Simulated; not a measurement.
# HfB3Ir: from a guess to a relaxed structure

The task: take a trial cell of HfB3Ir to zero force and stress.

Method: DFT PBE, scalar-relativistic, plane waves, PAW.

1 further run of the same task is left out (it didn't finish).

## Step 1: The structure to begin with

The structure is trigonal, space group P3m1 (No. 156). The conventional cell has a = 3.786 Å, b = 3.786 Å, c = 4.538 Å, α = 90.00°, β = 90.00°, γ = 120.00°. Around Hf (site symmetry 3m) lie 1 Ir at 1.80 Å. B (site symmetry m) has 2 B at 1.18 Å as nearest neighbours. Around Ir (site symmetry 3m) lie 1 Hf at 1.80 Å and 6 B at 1.94 Å.

As a file:

```xyz
5
Lattice="3.7856 0.0000 0.0000 -1.8928 3.2784 0.0000 0.0000 0.0000 4.5381" Properties=species:S:1:pos:R:3 pbc="T T T"
Hf    0.0000    0.0000    4.2398
B     0.5914    1.8442    1.3241
B     0.0000    2.8685    1.3241
B    -0.5914    1.8442    1.3241
Ir    0.0000    0.0000    1.5003
```

The cell is invented: random cell by space group and Wyckoff sites (P3m1, No. 156). Lengths come from tabulated atomic sizes and are only a guess.

## Step 2: Probe: one point on a coarse mesh

Contents of input.yaml:

```yaml
crystal:
  lattice:
    - [3.78559004, 0.0, 0.0]
    - [-1.89279502, 3.27841715, 0.0]
    - [0.0, 0.0, 4.53812296]
  atoms:
    - { symbol: Hf, position: [0.0, 0.0, 0.93427125] }
    - { symbol: B, position: [0.43747677, 0.56252323, 0.29178298] }
    - { symbol: B, position: [0.43747677, 0.87495354, 0.29178298] }
    - { symbol: B, position: [0.12504646, 0.56252323, 0.29178298] }
    - { symbol: Ir, position: [0.0, 0.0, 0.33060237] }
basis:
  ecutwfc: 420
kpoints:
  mp_grid: { grid: [6, 6, 4] }
hamiltonian:
  xc: pbe
scf:
  occupations: { method: gaussian, width: 0.1 }
  lower_state_search: "off"
output:
  forces: true
  stress: true
  eigenvalues: true
```

Command:

```
dft run input.yaml --threads 1 --pin off --max-ram 2560MiB --backend cpu --events-out ev --progress --plain --runs-dir out
```

Log, cut to the lines that bear on the results:

```text
Warning: RAYON_NUM_THREADS=1 ignored (pool sized by the plan → 1); use --threads N
[...]
Pseudopotentials: kind: paw
Pseudopotential: Hf, paw, valence charge 26, recommended cutoff 420 eV (normal), Hf.paw
Pseudopotential: B, paw, valence charge 3, recommended cutoff 420 eV (normal), B.paw
Pseudopotential: Ir, paw, valence charge 17, recommended cutoff 420 eV (normal), Ir.paw
Functional definition: PBE
[...]
Crystal: 5 atoms, lattice volume = 56.321 Å³
Basis set: ecut = 420 eV, 1107 PW (Γ), exchange–correlation on 54×54×64 points (8 copies of the dense FFT grid, shifted against one another)
Bands: 32, of which v1, the nominal top of the filled ones, is band 26 counted from 1 (25 counted from 0)
Symmetry: 6 space group operations
[...]
SCF converged after 9 iterations
Free energy (F): -28100.880363 eV
[...]
E sigma→0 (E₀):  -28100.877262 eV
Entropy (-TS):   -0.006203 eV (-1.241 meV/atom)
Fermi energy:    18.137348 eV
[...]
--- Forces (eV/Å), atoms counted from 1 ---
  atom   1  Hf    -0.00000000    -0.00000000   -38.14345069
  atom   2  B     29.98985896   -17.31465314     0.42154314
  atom   3  B      0.00000000    34.62930628     0.42154314
  atom   4  B    -29.98985896   -17.31465314     0.42154314
  atom   5  Ir     0.00000000     0.00000000    36.87868252
[...]
--- Stress (GPa, compression-positive) ---
      186.320535       0.000000       0.000000
        0.000000     186.320535       0.000000
        0.000000       0.000000     214.270950
  P = ⅓ Tr σ = 195.6373 GPa (1956.373 kbar)
--- Band table (eV; the first three rows and the last of 24) ---
[...]
```

Run time: 5.2 s. Hardware: 1 thread of Intel Xeon at 2.70GHz, shared host; peak memory 0.36 GiB.

From the probe: pressure 195.6 GPa, largest force 38.14 eV/Å, gap on this mesh none (metal). A cheap, loose relaxation comes first.

[end of part 1 of 3]
